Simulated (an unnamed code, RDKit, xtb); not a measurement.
# C8H16: ranking a sample of isomers

A sample of isomers of C8H16 is drawn. Aim: find which of them has the lowest free energy at 298.15 K, then its properties. The sample is small against all isomers, and the most stable one of this formula need not be in it.

The funnel: GFN2-xTB relaxations, single points with a density functional, relaxations at PBE0-D3(BJ)/def2-SVP, harmonic vibrations (at GFN2-xTB), and a last energy at a higher level. All values are calculated.

### Step 1. Candidates

Isomers were taken from a list of plausible structures; this is a sample, not all of them. That gives 14 candidates.

```tsv
label	SMILES	spin
c022	CC(C)=CC(C)(C)C	singlet
c123	C=C(C)C(CC)CC	singlet
c370	C=C(C)CC(C)(C)C	singlet
c380	C=CCCCCCC	singlet
c405	CC/C=C/C(C)(C)C	singlet
c607	CCC1CCCCC1	singlet
c635	C1CCCCCCC1	singlet
c639	C[C@@H]1CCCC[C@@H]1C	singlet
c641	CC/C=C\C(C)(C)C	singlet
c733	CCCCC=C(C)C	singlet
c776	CCCC1CCCC1	singlet
c882	CC[C@@H]1CCC[C@H]1C	singlet
c896	CC1(C)CCCCC1	singlet
c910	CCC1(C)CCCC1	singlet
```

Candidates are built by distance geometry, with a force field where one applies, in up to four conformers (letters a to d).

### Step 2. Cheap relaxation of all starts

All 43 starts are relaxed the same way. One of them, c380a (taken from a list of plausible isomers, embedded by distance geometry and MMFF94), in full:

File start.xyz:

```xyz
24
c380a
C     -0.764738    -2.291677    -2.478402
C     -1.066687    -2.980821    -1.355234
C     -2.325723    -2.748436    -0.500180
C     -1.929327    -2.289152     0.942956
C     -1.180769    -1.019034     1.060734
C     -1.921614     0.226891     0.584014
C     -1.166931     1.474254     0.834144
C     -1.879450     2.684376     0.332294
H     -1.449947    -1.520367    -2.805187
H      0.127071    -2.560252    -3.051123
H     -0.379751    -3.802877    -1.027730
H     -2.957431    -2.002616    -0.966676
H     -2.885804    -3.658718    -0.457746
H     -2.908505    -2.259384     1.467680
H     -1.388792    -3.172813     1.412679
H     -0.179941    -1.149745     0.566871
H     -0.956717    -0.907669     2.118685
H     -2.899315     0.240446     1.040995
H     -2.103210     0.109672    -0.539170
H     -0.998134     1.584730     1.930537
H     -0.173162     1.421547     0.362698
H     -2.046170     2.672490    -0.768264
H     -2.864755     2.734851     0.783331
H     -1.286944     3.584314     0.521830
```

Started as:

```
$ xtb start.xyz --gfn 2 --opt
```

Log (excerpt; [...] marks lines left out):

```text
* xtb version 6.7.1
[...]
          :  # basis functions                  48          :
[...]
          :  # electrons                        48          :
[...]
          :  Hamiltonian                  GFN2-xTB          :
[...]
          :  net charge                          0          :
          :  unpaired electrons                  0          :
[...]
   *** convergence criteria satisfied after 10 iterations ***
[...]
   *** GEOMETRY OPTIMIZATION CONVERGED AFTER 10 ITERATIONS ***
[...]
   *** convergence criteria satisfied after 3 iterations ***
[...]
         ::                     SUMMARY                     ::
         :::::::::::::::::::::::::::::::::::::::::::::::::::::
         :: total energy             -25.263399484700 Eh    ::
         :: gradient norm              0.000837872860 Eh/a0 ::
         :: HOMO-LUMO gap              5.393800154417 eV    ::
         ::.................................................::
         :: SCC energy               -25.672503415816 Eh    ::
         :: -> isotropic ES            0.004323590215 Eh    ::
         :: -> anisotropic ES          0.007547104887 Eh    ::
         :: -> anisotropic XC          0.017653324280 Eh    ::
         :: -> dispersion             -0.015249484436 Eh    ::
         :: repulsion energy           0.409103931116 Eh    ::
         :: add. restraining           0.000000000000 Eh    ::
         :: total charge              -0.000000000000 e     ::
         :::::::::::::::::::::::::::::::::::::::::::::::::::::
[...]
        24        2.0000           -0.3954572             -10.7609 (HOMO)
        25                         -0.1972387              -5.3671 (LUMO)
[...]
     #   Z          covCN         q      C6AA      α(0)
     1   6 C        2.837    -0.094    30.364     9.030
     2   6 C        2.887    -0.024    28.605     8.768
     3   6 C        3.806    -0.058    21.622     6.620
     4   6 C        3.803    -0.054    21.538     6.607
     5   6 C        3.802    -0.058    21.611     6.619
     6   6 C        3.803    -0.059    21.637     6.622
     7   6 C        3.801    -0.053    21.522     6.605
     8   6 C        3.752    -0.102    22.501     6.765
     9   1 H        0.926     0.033     2.550     2.497
    10   1 H        0.926     0.031     2.578     2.511
    11   1 H        0.925     0.029     2.599     2.521
    12   1 H        0.924     0.039     2.460     2.453
    13   1 H        0.924     0.036     2.499     2.472
    14   1 H        0.924     0.029     2.595     2.519
[...]
molecular dipole:
                 x           y           z       tot (Debye)
 q only:       -0.093      -0.013       0.103
   full:       -0.089      -0.029       0.115       0.377
molecular quadrupole (traceless):
[...]
          | TOTAL ENERGY              -25.263399484700 Eh   |
          | GRADIENT NORM               0.000837872860 Eh/α |
          | HOMO-LUMO GAP               5.393800154417 eV   |
           -------------------------------------------------
[...]
```

### Step 3. What the search left

43 of the 43 relaxations converged. 43 distinct structures remain, the lowest 22 here:

```tsv
label	start	SMILES after	spin	energy (kcal/mol)
c896a	drawn	CC1(C)CCCCC1	singlet	0.0
c607a	drawn	CCC1CCCCC1	singlet	1.5
c639a	drawn	C[C@@H]1CCCC[C@@H]1C	singlet	1.7
c882b	drawn	CC[C@@H]1CCC[C@H]1C	singlet	4.1
c882a	drawn	CC[C@@H]1CCC[C@H]1C	singlet	4.2
c910b	drawn	CCC1(C)CCCC1	singlet	4.3
c910c	drawn	CCC1(C)CCCC1	singlet	4.7
c910a	drawn	CCC1(C)CCCC1	singlet	4.7
c896b	drawn	CC1(C)CCCCC1	singlet	5.1
c882c	drawn	CC[C@@H]1CCC[C@H]1C	singlet	5.6
c882d	drawn	CC[C@@H]1CCC[C@H]1C	singlet	5.7
c910d	drawn	CCC1(C)CCCC1	singlet	5.8
c776a	drawn	CCCC1CCCC1	singlet	5.8
c639b	drawn	C[C@@H]1CCCC[C@@H]1C	singlet	6.3
c776b	drawn	CCCC1CCCC1	singlet	6.4
c607b	drawn	CCC1CCCCC1	singlet	6.5
c776c	drawn	CCCC1CCCC1	singlet	6.5
c607c	drawn	CCC1CCCCC1	singlet	6.6
c639c	drawn	C[C@@H]1CCCC[C@@H]1C	singlet	6.9
c776d	drawn	CCCC1CCCC1	singlet	7.3
c607d	drawn	CCC1CCCCC1	singlet	7.5
c639d	drawn	C[C@@H]1CCCC[C@@H]1C	singlet	8.2
```

### Step 4. Second filter: single points

A choice of the minima (the low ones first, few conformers of a pattern, up to a cap) and the lowest that fell apart get a single point at r2SCAN-D4/def2-SVP on the tight-binding geometry, and one at HF/STO-3G for comparison. The lowest singlets are also tried as triplets at the same geometry (label ending in t). Within 60 kcal/mol but not screened, among others: c910a, c882c, c882d, c910d, c776c, c607c, c639c, c776d, c607d, c639d and 17 more. The first, c896a:

File input.yaml:

```yaml
crystal:
  periodic: [false, false, false]
  atoms:
    - symbol: C
      position_ang: [-1.927794, -0.278461, 1.070772]
    - symbol: C
      position_ang: [-0.872050, -0.784315, 0.085111]
    - symbol: C
      position_ang: [-1.470699, -0.724795, -1.324570]
    - symbol: C
      position_ang: [0.386194, 0.095893, 0.126820]
    - symbol: C
      position_ang: [1.175972, -0.048196, 1.424839]
    - symbol: C
      position_ang: [1.558246, -1.505196, 1.661217]
    - symbol: C
      position_ang: [0.309895, -2.379945, 1.694324]
    - symbol: C
      position_ang: [-0.480316, -2.236691, 0.396432]
    - symbol: H
      position_ang: [-1.564286, -0.291667, 2.093487]
    - symbol: H
      position_ang: [-2.818391, -0.901495, 1.019613]
    - symbol: H
      position_ang: [-2.211332, 0.742859, 0.825014]
    - symbol: H
      position_ang: [-2.360726, -1.347462, -1.387362]
    - symbol: H
      position_ang: [-0.755352, -1.077159, -2.064866]
    - symbol: H
      position_ang: [-1.748368, 0.296160, -1.577961]
    - symbol: H
      position_ang: [0.102566, 1.141087, -0.017177]
    - symbol: H
      position_ang: [1.034832, -0.187729, -0.706052]
    - symbol: H
      position_ang: [0.584018, 0.314802, 2.266659]
    - symbol: H
      position_ang: [2.076819, 0.567359, 1.368423]
    - symbol: H
      position_ang: [2.214065, -1.841963, 0.854518]
    - symbol: H
      position_ang: [2.107369, -1.600599, 2.600597]
    - symbol: H
      position_ang: [-0.311807, -2.096882, 2.545343]
    - symbol: H
      position_ang: [0.593625, -3.426370, 1.829708]
    - symbol: H
      position_ang: [-1.380968, -2.853134, 0.444506]
    - symbol: H
      position_ang: [0.133756, -2.613218, -0.425634]
basis:
  gaussian:
    orbitals: def2-SVP
hamiltonian:
  xc: {name: r2SCAN}
  dispersion: d4
scf:
  lower_state_search: off
```

Started as:

```
$ dft run input.yaml --threads 2 --pin off --max-ram 5220MiB --events-out events.jsonl --progress --plain --runs-dir runs
```

Log (excerpt; [...] marks lines left out):

```text
Warning: RAYON_NUM_THREADS=2 ignored (pool sized by the plan → 2); use --threads N
Functional definition: r2SCAN
  name "r2SCAN"
[...]
2192 factors; their error is unknown
[...]
mean field -8546.37817381 eV, -314.0736049444 hartree, gradient 1.4e-6 eV, S^2 0.000000; 0 other end points of the search recorded, 0 dependent functions left out
reference -8546.37818635 eV, -314.0736054050 hartree; 32, 32 occupied and 160, 160 virtual orbitals, 2192 factors
Total energy: -8546.55341528 eV, -314.0800449495 hartree
Checks for a lower state left out: stability, starts, cluster_reference, orbital_swaps, neighbouring_geometries, increment
```

Wall time 5.7 s (2 threads of Intel Xeon Platinum 8259CL at 2.50GHz (Skylake/Cascade Lake), shared host); peak memory 0.31 GiB.

Relative energies in kcal/mol, each column from its lowest structure that stays in one piece:

```tsv
label	SMILES	spin	GFN2-xTB	HF/STO-3G	r2SCAN-D4/def2-SVP
c896a	CC1(C)CCCCC1	singlet	0.0	1.2	0.0
c639a	C[C@@H]1CCCC[C@@H]1C	singlet	1.7	1.8	1.3
c607a	CCC1CCCCC1	singlet	1.5	0.0	1.3
c882a	CC[C@@H]1CCC[C@H]1C	singlet	4.2	4.4	6.7
c896b	CC1(C)CCCCC1	singlet	5.1	7.6	6.8
c639b	C[C@@H]1CCCC[C@@H]1C	singlet	6.3	7.2	7.0
c882b	CC[C@@H]1CCC[C@H]1C	singlet	4.1	5.5	7.4
c607b	CCC1CCCCC1	singlet	6.5	5.8	7.5
c910b	CCC1(C)CCCC1	singlet	4.3	7.2	7.9
c910c	CCC1(C)CCCC1	singlet	4.7	7.8	8.0
c776a	CCCC1CCCC1	singlet	5.8	4.7	8.6
c776b	CCCC1CCCC1	singlet	6.4	5.6	8.9
c635a	C1CCCCCCC1	singlet	13.3	12.7	11.6
c635b	C1CCCCCCC1	singlet	13.4	13.5	14.2
c733b	CCCCC=C(C)C	singlet	28.3	46.6	22.1
c370a	C=C(C)CC(C)(C)C	singlet	28.2	51.3	22.8
c639at	C[C@@H]1CCCC[C@@H]1C	triplet	–	–	187.2
c896at	CC1(C)CCCCC1	triplet	–	–	187.6
c607at	CCC1CCCCC1	triplet	–	–	192.1
```

### Step 5. Third filter: density-functional geometries

7 candidates are relaxed at PBE0-D3(BJ)/def2-SVP (chosen among the lowest in one piece, one conformer a pattern). The first, c896a:

File input.yaml:

```yaml
basis:
  gaussian:
    orbitals: def2-SVP
crystal:
  periodic: [false, false, false]
  atoms:
    - {symbol: C, position_ang: [-1.927794, -0.278461, 1.070772]}
    - {symbol: C, position_ang: [-0.872050, -0.784315, 0.085111]}
    - {symbol: C, position_ang: [-1.470699, -0.724795, -1.324570]}
    - {symbol: C, position_ang: [0.386194, 0.095893, 0.126820]}
    - {symbol: C, position_ang: [1.175972, -0.048196, 1.424839]}
    - {symbol: C, position_ang: [1.558246, -1.505196, 1.661217]}
    - {symbol: C, position_ang: [0.309895, -2.379945, 1.694324]}
    - {symbol: C, position_ang: [-0.480316, -2.236691, 0.396432]}
    - {symbol: H, position_ang: [-1.564286, -0.291667, 2.093487]}
    - {symbol: H, position_ang: [-2.818391, -0.901495, 1.019613]}
    - {symbol: H, position_ang: [-2.211332, 0.742859, 0.825014]}
    - {symbol: H, position_ang: [-2.360726, -1.347462, -1.387362]}
    - {symbol: H, position_ang: [-0.755352, -1.077159, -2.064866]}
    - {symbol: H, position_ang: [-1.748368, 0.296160, -1.577961]}
    - {symbol: H, position_ang: [0.102566, 1.141087, -0.017177]}
    - {symbol: H, position_ang: [1.034832, -0.187729, -0.706052]}
    - {symbol: H, position_ang: [0.584018, 0.314802, 2.266659]}
    - {symbol: H, position_ang: [2.076819, 0.567359, 1.368423]}
    - {symbol: H, position_ang: [2.214065, -1.841963, 0.854518]}
    - {symbol: H, position_ang: [2.107369, -1.600599, 2.600597]}
    - {symbol: H, position_ang: [-0.311807, -2.096882, 2.545343]}
    - {symbol: H, position_ang: [0.593625, -3.426370, 1.829708]}
    - {symbol: H, position_ang: [-1.380968, -2.853134, 0.444506]}
    - {symbol: H, position_ang: [0.133756, -2.613218, -0.425634]}
hamiltonian:
  xc: pbe0
  dispersion: d3bj
relax:
  f_tol: 0.006
scf:
  lower_state_search: "off"
```

Started as:

```
$ dft run input.yaml --threads 2 --pin off --max-ram 5220MiB --events-out events.jsonl --progress --plain --runs-dir runs
```

Log (excerpt; [...] marks lines left out):

```text
Warning: RAYON_NUM_THREADS=2 ignored (pool sized by the plan → 2); use --threads N
[...]
Functional definition: PBE0
  name "PBE0"
[...]
2228 factors; integrals over basis functions are off by at most 3.1e-4 eV
[...]
mean field -8541.55256458 eV, -313.8962670762 hartree, gradient 2.1e-6 eV, S^2 0.000000; 0 other end points of the search recorded, 0 dependent functions left out
[...]
reference -8541.55259463 eV, -313.8962681804 hartree; 32, 32 occupied and 160, 160 virtual orbitals, 2228 factors
relax step   1: F+E_penalty+E_count = -8542.12520168 eV  Δ(F+E_penalty+E_count) = +0.000e0 eV  max|allowed force component| = 5.957e-1 eV/Å  Δτ_max = 0.0000 Å  (16 SCF iters, accepted)
[...]
relax step   3: F+E_penalty+E_count = -8542.18155700 eV  Δ(F+E_penalty+E_count) = -5.328e-3 eV  max|allowed force component| = 2.783e-2 eV/Å  Δτ_max = 0.0183 Å  (18 SCF iters, accepted)
[...]
Atom 15 at     1.034502    -0.189073    -0.724735 Å, force     0.000595    -0.001110    -0.000342 eV/Å
Atom 16 at     0.602388     0.351996     2.265093 Å, force    -0.000317    -0.000229    -0.001256 eV/Å
Atom 17 at     2.095186     0.575530     1.358873 Å, force     0.000726    -0.000575     0.000330 eV/Å
Atom 18 at     2.244816    -1.848156     0.899023 Å, force     0.000497    -0.000049     0.001004 eV/Å
Atom 19 at     2.094726    -1.591006     2.640697 Å, force    -0.000757     0.000218    -0.000295 eV/Å
Atom 20 at    -0.321712    -2.135684     2.552701 Å, force    -0.000190     0.000108    -0.001281 eV/Å
Atom 21 at     0.601473    -3.445717     1.823856 Å, force     0.000935     0.000018     0.000258 eV/Å
Atom 22 at    -1.386371    -2.866665     0.420089 Å, force    -0.001173    -0.000058    -0.000808 eV/Å
Atom 23 at     0.133063    -2.616157    -0.444105 Å, force     0.001150     0.000349    -0.000557 eV/Å
Dipole moment:     0.010684    -0.002342     0.014011 e Å
Checks for a lower state left out: stability, starts, cluster_reference, orbital_swaps, neighbouring_geometries, increment
```

Run time: 46 s. Hardware: 2 threads of Intel Xeon Platinum 8259CL at 2.50GHz (Skylake/Cascade Lake), shared host; peak memory 0.7 GiB.

Energy change by step (eV): 0.0000, -0.0510, -0.0564, -0.0565.

After the run. Some bond lengths: C1–C2 1.531 Å, C2–C3 1.528 Å, C2–C4 1.540 Å, C4–C5 1.525 Å, C5–C6 1.525 Å, C6–C7 1.525 Å, C2–C8 1.540 Å, C7–C8 1.525 Å, C1–H9 1.100 Å, C1–H10 1.102 Å, C1–H11 1.102 Å, C3–H12 1.102 Å, C3–H13 1.102 Å, C3–H14 1.102 Å, C4–H15 1.104 Å, C4–H16 1.105 Å. Some angles: C1–C2–C3 108.6°, C1–C2–C4 110.6°, C1–C2–C8 110.6°, C3–C2–C4 109.2°, C3–C2–C8 109.2°, C4–C2–C8 108.7°, C2–C4–C5 113.8°, C4–C5–C6 111.3°, C5–C6–C7 111.3°, C6–C7–C8 111.3°.

### Step 6. Ranking at PBE0-D3(BJ)/def2-SVP

```tsv
label	spin	r2SCAN-D4/def2-SVP (kcal/mol)	PBE0-D3(BJ)/def2-SVP, relaxed (kcal/mol)	time
c896a	singlet	0.0	0.0	46 s
c607a	singlet	1.3	0.7	49 s
c639a	singlet	1.3	1.0	70 s
c882a	singlet	6.7	5.9	2.8 min
c910b	singlet	7.9	7.5	63 s
c776a	singlet	8.6	7.7	61 s
c635a	singlet	11.6	10.6	54 s
```

c896a: Some bond lengths: C1–C2 1.531 Å, C2–C3 1.528 Å, C2–C4 1.540 Å, C4–C5 1.525 Å, C5–C6 1.525 Å, C6–C7 1.525 Å, C2–C8 1.540 Å, C7–C8 1.525 Å, C1–H9 1.100 Å, C1–H10 1.102 Å, C1–H11 1.102 Å, C3–H12 1.102 Å, C3–H13 1.102 Å, C3–H14 1.102 Å, C4–H15 1.104 Å, C4–H16 1.105 Å. Some angles: C1–C2–C3 108.6°, C1–C2–C4 110.6°, C1–C2–C8 110.6°, C3–C2–C4 109.2°, C3–C2–C8 109.2°, C4–C2–C8 108.7°, C2–C4–C5 113.8°, C4–C5–C6 111.3°, C5–C6–C7 111.3°, C6–C7–C8 111.3°.

c607a: Some bond lengths: C1–C2 1.521 Å, C2–C3 1.528 Å, C3–C4 1.530 Å, C4–C5 1.524 Å, C5–C6 1.524 Å, C6–C7 1.524 Å, C3–C8 1.530 Å, C7–C8 1.525 Å, C1–H9 1.101 Å, C1–H10 1.101 Å, C1–H11 1.102 Å, C2–H12 1.106 Å, C2–H13 1.104 Å, C3–H14 1.109 Å, C4–H15 1.103 Å, C4–H16 1.106 Å. Some angles: C1–C2–C3 115.0°, C2–C3–C4 111.1°, C2–C3–C8 113.0°, C4–C3–C8 110.0°, C3–C4–C5 112.5°, C4–C5–C6 111.4°, C5–C6–C7 111.1°, C6–C7–C8 111.6°, C3–C8–C7 112.3°, C1–C2–H12 109.7°.

c639a: Some bond lengths: C1–C2 1.522 Å, C2–C3 1.530 Å, C3–C4 1.525 Å, C4–C5 1.524 Å, C5–C6 1.525 Å, C2–C7 1.543 Å, C6–C7 1.534 Å, C7–C8 1.527 Å, C1–H9 1.102 Å, C1–H10 1.102 Å, C1–H11 1.101 Å, C2–H12 1.107 Å, C3–H13 1.103 Å, C3–H14 1.105 Å, C4–H15 1.102 Å, C4–H16 1.105 Å. Some angles: C1–C2–C3 111.7°, C1–C2–C7 113.3°, C3–C2–C7 111.5°, C2–C3–C4 112.2°, C3–C4–C5 111.5°, C4–C5–C6 111.0°, C5–C6–C7 112.8°, C2–C7–C6 109.6°, C2–C7–C8 113.8°, C6–C7–C8 111.9°.

c882a: Some bond lengths: C1–C2 1.521 Å, C2–C3 1.522 Å, C3–C4 1.536 Å, C4–C5 1.545 Å, C5–C6 1.536 Å, C3–C7 1.535 Å, C6–C7 1.529 Å, C7–C8 1.517 Å, C1–H9 1.102 Å, C1–H10 1.101 Å, C1–H11 1.101 Å, C2–H12 1.103 Å, C2–H13 1.106 Å, C3–H14 1.109 Å, C4–H15 1.100 Å, C4–H16 1.104 Å. Some angles: C1–C2–C3 114.0°, C2–C3–C4 114.6°, C2–C3–C7 115.1°, C4–C3–C7 103.3°, C3–C4–C5 106.1°, C4–C5–C6 105.6°, C5–C6–C7 105.1°, C3–C7–C6 102.4°, C3–C7–C8 115.4°, C6–C7–C8 114.3°.

### Step 7. Harmonic analysis of the finalists

The lowest few in one piece go on as finalists. In this search the thermal terms come from GFN2-xTB at its own nearest minimum. The first, c896a:

File start.xyz:

```xyz
24
c896a
C     -1.921840    -0.279901     1.076916
C     -0.877344    -0.783498     0.076737
C     -1.478313    -0.722502    -1.326390
C      0.386067     0.095459     0.124060
C      1.185457    -0.044230     1.415411
C      1.551169    -1.499474     1.686190
C      0.313911    -2.390539     1.686701
C     -0.480300    -2.237070     0.393722
H     -1.557995    -0.294689     2.114437
H     -2.830359    -0.901950     1.036771
H     -2.214779     0.756510     0.844539
H     -2.380653    -1.350894    -1.399379
H     -0.759088    -1.077189    -2.081973
H     -1.764062     0.308310    -1.591328
H      0.105326     1.149473    -0.044145
H      1.034502    -0.189073    -0.724735
H      0.602388     0.351996     2.265093
H      2.095186     0.575530     1.358873
H      2.244816    -1.848156     0.899023
H      2.094726    -1.591006     2.640697
H     -0.321712    -2.135684     2.552701
H      0.601473    -3.445717     1.823856
H     -1.386371    -2.866665     0.420089
H      0.133063    -2.616157    -0.444105
```

Started as:

```
$ xtb start.xyz --gfn 2 --ohess tight
```

Log (excerpt; [...] marks lines left out):

```text
* xtb version 6.7.1
[...]
          :  # basis functions                  48          :
[...]
          :  # electrons                        48          :
[...]
          :  Hamiltonian                  GFN2-xTB          :
[...]
          :  net charge                          0          :
          :  unpaired electrons                  0          :
[...]
   *** convergence criteria satisfied after 9 iterations ***
[...]
   *** GEOMETRY OPTIMIZATION CONVERGED AFTER 8 ITERATIONS ***
[...]
   *** convergence criteria satisfied after 3 iterations ***
[...]
         ::                     SUMMARY                     ::
         :::::::::::::::::::::::::::::::::::::::::::::::::::::
         :: total energy             -25.319127140037 Eh    ::
         :: gradient norm              0.000205863025 Eh/a0 ::
         :: HOMO-LUMO gap             12.853426340655 eV    ::
         ::.................................................::
         :: SCC energy               -25.695533195628 Eh    ::
         :: -> isotropic ES            0.004405111986 Eh    ::
         :: -> anisotropic ES          0.007773335190 Eh    ::
         :: -> anisotropic XC          0.014373862979 Eh    ::
         :: -> dispersion             -0.018019898717 Eh    ::
         :: repulsion energy           0.376406055592 Eh    ::
         :: add. restraining           0.000000000000 Eh    ::
         :: total charge               0.000000000000 e     ::
         :::::::::::::::::::::::::::::::::::::::::::::::::::::
[...]
        24        2.0000           -0.4027705             -10.9599 (HOMO)
        25                          0.0695842               1.8935 (LUMO)
[...]
molecular dipole:
                 x           y           z       tot (Debye)
 q only:       -0.011       0.005       0.007
   full:       -0.012       0.004      -0.002       0.033
molecular quadrupole (traceless):
[...]
          | TOTAL ENERGY              -25.319127140037 Eh   |
          | TOTAL ENTHALPY            -25.085869596361 Eh   |
          | TOTAL FREE ENERGY         -25.127277746973 Eh   |
          | GRADIENT NORM               0.000205862311 Eh/α |
[...]
```

### Step 8. Zero-point energy and free-energy terms

As xtb prints them, at 298.15 K, with its own treatment of low modes:

```tsv
label	SMILES	spin	lowest mode (cm⁻¹)	zero-point (kcal/mol)	G − E (kcal/mol)
c896a	CC1(C)CCCCC1	singlet	147	140.5	120.4
c607a	CCC1CCCCC1	singlet	70	140.7	120.2
c639a	C[C@@H]1CCCC[C@@H]1C	singlet	131	140.7	120.5
c882a	CC[C@@H]1CCC[C@H]1C	singlet	32	140.0	119.0
c910b	CCC1(C)CCCC1	singlet	52	140.1	119.4
c776a	CCCC1CCCC1	singlet	27	140.3	118.9
c635a	C1CCCCCCC1	singlet	116	141.7	121.8
```

[end of part 1 of 2]
